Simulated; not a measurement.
A first try at vertical energies of changing the electron count of C₂H₆BBrO, SMILES CCB(O)Br, using the program through its Python package.

`ip.py`
```python
"""Vertical ionisation energy of C2H6BBrO."""

import dft as az

CUTOFF = "6-31G*"
FUNCTIONAL = "r2scan0"


def total_energy(molecule, charge=0, unpaired=0):
    calc = molecule.calculation().basis(CUTOFF).functional(FUNCTIONAL)
    if charge:
        calc = calc.charge(charge)
    if unpaired:
        calc = calc.spin("collinear", total=unpaired)
    return calc.run().report["free_energy_ev"]

GEOMETRY = """
C    -0.90690    0.53230    0.89520
C     0.46780    0.25400    0.45090
B     0.47580   -0.33260   -1.04290
O    -0.10110   -1.57730   -1.33920
Br    1.50120    0.62640   -2.49130
H    -0.94500    1.00910    1.91140
H    -1.38110    1.33330    0.20740
H    -1.54100   -0.32530    0.87590
H     0.91560   -0.47140    1.18950
H     1.08560    1.18410    0.51590
H     0.49440   -2.28950   -1.15200
"""

molecule = az.Crystal.molecule()
for line in GEOMETRY.strip().splitlines():
    symbol, *xyz = line.split()
    molecule = molecule.atom(symbol, [float(v) for v in xyz])

# total-energy differences at one geometry
parent = total_energy(molecule, 0, 0)
cation = total_energy(molecule, 1, 1)
print(f"E(N)   = {parent:.5f} eV")
print(f"E(N-1) = {cation:.5f} eV  (1 unpaired)")
print(f"vertical ionisation energy {cation - parent:.3f} eV")
```

Output of `python ip.py`:
```text
Traceback (most recent call last):
  File "ip.py", line 37, in <module>
    parent = total_energy(molecule, 0, 0)
  File "ip.py", line 10, in total_energy
    calc = molecule.calculation().basis(CUTOFF).functional(FUNCTIONAL)
           ~~~~~~~~~~~~~~~~~~~~~~~~~~~~^^^^^^^^
  ...
dft.errors.InputError: .basis: cutoff (an energy: a number in eV, or e.g. 30 * az.Ry) is a number, got '6-31G*'
```
(Library frames cut from the traceback.)

Why does it end like this?

The fault: the basis name must go under gaussian=. Mended:

```diff
--- before
+++ after
@@ -4,3 +4,3 @@
 
-CUTOFF = "6-31G*"
+BASIS = "6-31G*"
 FUNCTIONAL = "r2scan0"
@@ -9,3 +9,3 @@
 def total_energy(molecule, charge=0, unpaired=0):
-    calc = molecule.calculation().basis(CUTOFF).functional(FUNCTIONAL)
+    calc = molecule.calculation().basis(gaussian=BASIS).functional(FUNCTIONAL)
     if charge:
```

After the fix:

```console
$ python ip.py
E(N)   = -74931.17226 eV
E(N-1) = -74920.93393 eV  (1 unpaired)
vertical ionisation energy 10.238 eV
```

Total energies depend on the basis set; only differences at equal settings carry meaning. The geometry is a force-field or estimated start, not a minimum of this method, and the basis set is short of its limit. All parts are taken at fixed geometry, without zero-point energy. At an unrelaxed start these energies can be a whole eV from those at the minimum, and a small affinity can change sign. Finished in 46 s on 1 thread of Arm Neoverse V1, with other jobs on the host, peak memory 0.45 GiB.
